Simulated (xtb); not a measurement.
# Two attempts at C2H12AlGeN (SMILES [CH3][GeH2][CH2][AlH2-][NH3+])

Wanted: the energy of C2H12AlGeN, GFN2-xTB.

Program for the calculation: xtb 6.7.1.

4 further runs of the same task are left out: 3 that didn't finish, 1 set aside as unsound or not needed.

## Step 1: The structure to begin with

The species is C2H12AlGeN (17 atoms), meant as a singlet with charge 0. As SMILES, `[CH3][GeH2][CH2][AlH2-][NH3+]`. The shape comes from GFN2-xTB, which is rough for such elements, and wasn't checked as a minimum. This is one conformer, not always the lowest.

Bond lengths: C1–Ge2 1.981 Å, Ge2–C3 1.972 Å, C3–Al4 2.010 Å, Al4–N5 2.057 Å, C1–H6 1.088 Å, C1–H7 1.088 Å, C1–H8 1.086 Å, Ge2–H9 1.506 Å, Ge2–H10 1.520 Å, C3–H11 1.103 Å, C3–H12 1.100 Å, Al4–H13 1.563 Å, Al4–H14 1.562 Å, N5–H15 1.017 Å, N5–H16 1.017 Å, N5–H17 1.018 Å. Some angles: C1–Ge2–C3 112.9°, Ge2–C3–Al4 123.6°, C3–Al4–N5 99.9°, C1–Ge2–H9 107.5°, C1–Ge2–H10 106.9°, C3–Ge2–H9 113.3°, C3–Ge2–H10 111.3°, Ge2–C1–H6 110.5°, Ge2–C1–H7 111.5°, Ge2–C1–H8 110.8°.

## Step 2: First attempt

struc.tmol reads:

```
$coord
     -2.293673981026      2.835552947262      1.923325455122  c
      1.096872631778      1.651488352094      2.978586317635  ge
      2.160013652231     -1.458830773689      1.220914254598  c
      2.135655082485     -1.852781978889     -2.557139597321  al
     -1.688886032101     -1.639904330950     -3.223438131603  n
     -2.240686060491      3.549831627848     -0.004157397474  h
     -3.685495066335      1.324792499669      2.029206809884  h
     -2.940772897881      4.363075265581      3.132372229657  h
      2.907683793439      3.818871936211      2.622070586963  h
      0.996320304686      1.258141859253      5.822680826981  h
      1.016710449571     -2.994648989694      2.044267927098  h
      4.088157908970     -1.839629485062      1.894960665991  h
      2.929680205530      0.384162423875     -4.315473064502  h
      2.573636906389     -4.601898853211     -3.539627106775  h
     -2.620445422496     -3.106671954362     -2.400311226238  h
     -2.035046063609     -1.693912703592     -5.112654030175  h
     -2.399687616617      0.002362157656     -2.515603417102  h
$end
```

Launch:

```console
xtb struc.tmol --sp --gfn 2 --iterations 3 -P 1 | tee struc.out
```

Standard output:

```text
* xtb version 6.7.1
   ID    Z sym.   atoms
    1    6 c      1, 3
    2   32 ge     2
    3   13 al     4
    4    7 n      5
    5    1 h      6-17

           -------------------------------------------------
          |                Calculation Setup                |
           -------------------------------------------------

          program call               : xtb struc.tmol --sp --gfn 2 --iterations 3 -P 1
          coordinate file            : struc.tmol
          omp threads                :                     1

           -------------------------------------------------
          |                 G F N 2 - x T B                 |
           -------------------------------------------------

[... 2 lines left out ...]
        zeta-weighting                 0.500000
[... 34 lines left out ...]
          :  -> SCF convergence          0.1000000E-05 Eh   :
          :  -> wf. convergence          0.1000000E-03 e    :
[... 10 lines left out ...]
   *** convergence criteria cannot be satisfied within 3 iterations ***
[... 1 line left out ...]
         #    Occupation            Energy/Eh            Energy/eV
      -------------------------------------------------------------
         1        2.0000           -0.6552064             -17.8291
       ...           ...                  ...                  ...
        10        2.0000           -0.4536190             -12.3436
        11        2.0000           -0.4444289             -12.0935
        12        2.0000           -0.4171836             -11.3521
[... 8 lines of this table left out ...]
        21                         -0.0523884              -1.4256
       ...                                ...                  ...
        42                          1.4053772              38.2423
      -------------------------------------------------------------
                  HL-Gap            0.1748060 Eh            4.7567 eV
             Fermi-level           -0.2793652 Eh           -7.6019 eV

 SCC (total)                   0 d,  0 h,  0 min,  0.016 sec
 SCC setup                      ...        0 min,  0.000 sec (  1.006%)
 Dispersion                     ...        0 min,  0.000 sec (  1.035%)
 classical contributions        ...        0 min,  0.000 sec (  0.274%)
 integral evaluation            ...        0 min,  0.003 sec ( 19.759%)
 iterations                     ...        0 min,  0.004 sec ( 23.541%)
 molecular gradient             ...        0 min,  0.008 sec ( 52.249%)
 printout                       ...        0 min,  0.000 sec (  1.999%)

########################################################################
[ERROR] Program stopped due to fatal error
-3- Single point calculation terminated
-2- xtb_calculator_singlepoint: Electronic structure method terminated
-1- scf: Self consistent charge iterator did not converge
########################################################################
```

Standard error:

```text
ERROR STOP
Error termination. Backtrace:
abnormal termination of xtb
```

Wall time 0.13 s (1 thread of Intel Xeon at 2.50GHz (Skylake/Cascade Lake), shared host).

## Step 3: Diagnosis

No converged result was reached.

The telling line is `1- scf: Self consistent charge iterator did not converge`. In place of `xtb struc.tmol --sp --gfn 2 --iterations 3 -P 1 | tee struc.out` the sound input has `xtb --gfn 2 --iterations 20 -I detailed.inp --parallel 1 -- struc.tmol | tee run.log`. 

## Step 4: Try two

detailed.inp reads:

```
$chrg 0
$spin 0
$end
```

struc.tmol is that of step 2.

Launch:

```console
xtb --gfn 2 --iterations 20 -I detailed.inp --parallel 1 -- struc.tmol | tee run.log
```

Standard output (excerpt; [...] marks lines left out):

```text
* xtb version 6.7.1
[...]
          :  # basis functions                  44          :
[...]
          :  # electrons                        32          :
[...]
          :  Hamiltonian                  GFN2-xTB          :
[...]
          :  net charge                          0          :
          :  unpaired electrons                  0          :
[...]
   *** convergence criteria satisfied after 14 iterations ***
[...]
         ::                     SUMMARY                     ::
         :::::::::::::::::::::::::::::::::::::::::::::::::::::
         :: total energy             -16.296435780028 Eh    ::
         :: gradient norm              0.000472173670 Eh/a0 ::
         :: HOMO-LUMO gap              5.827928139536 eV    ::
         ::.................................................::
         :: SCC energy               -16.479344013737 Eh    ::
         :: -> isotropic ES            0.045059265789 Eh    ::
         :: -> anisotropic ES          0.014943014221 Eh    ::
         :: -> anisotropic XC          0.003987839309 Eh    ::
         :: -> dispersion             -0.011081507409 Eh    ::
         :: repulsion energy           0.182908233709 Eh    ::
         :: add. restraining           0.000000000000 Eh    ::
         :: total charge               0.000000000000 e     ::
         :::::::::::::::::::::::::::::::::::::::::::::::::::::
[...]
        16        2.0000           -0.3567664              -9.7081 (HOMO)
        17                         -0.1425940              -3.8802 (LUMO)
[...]
molecular dipole:
                 x           y           z       tot (Debye)
 q only:       -1.708      -0.130      -0.491
   full:       -2.177      -0.197      -0.550       5.729
molecular quadrupole (traceless):
[...]
          | TOTAL ENERGY              -16.296435780028 Eh   |
          | GRADIENT NORM               0.000472173670 Eh/α |
          | HOMO-LUMO GAP               5.827928139536 eV   |
           -------------------------------------------------
[...]
```

Standard error:

```text
normal termination of xtb
```

Run time: 0.083 s. Hardware: 1 thread of Intel Xeon at 2.50GHz (Skylake/Cascade Lake), shared host.

## Step 5: Summary of results

At GFN2-xTB:

| quantity | value |
| --- | --- |
| total energy | -16.29644 Eh |
| dipole moment | 5.73 D |
| HOMO energy | -9.71 eV |
| LUMO energy | -3.88 eV |
| HOMO–LUMO gap | 5.83 eV |
| dispersion energy | -29.09 kJ/mol |
| mean polarisability (D4 model) | 100.0 bohr³ |

What this shows: Mulliken charges run from -0.31 on N5 to +0.29 on Al4.
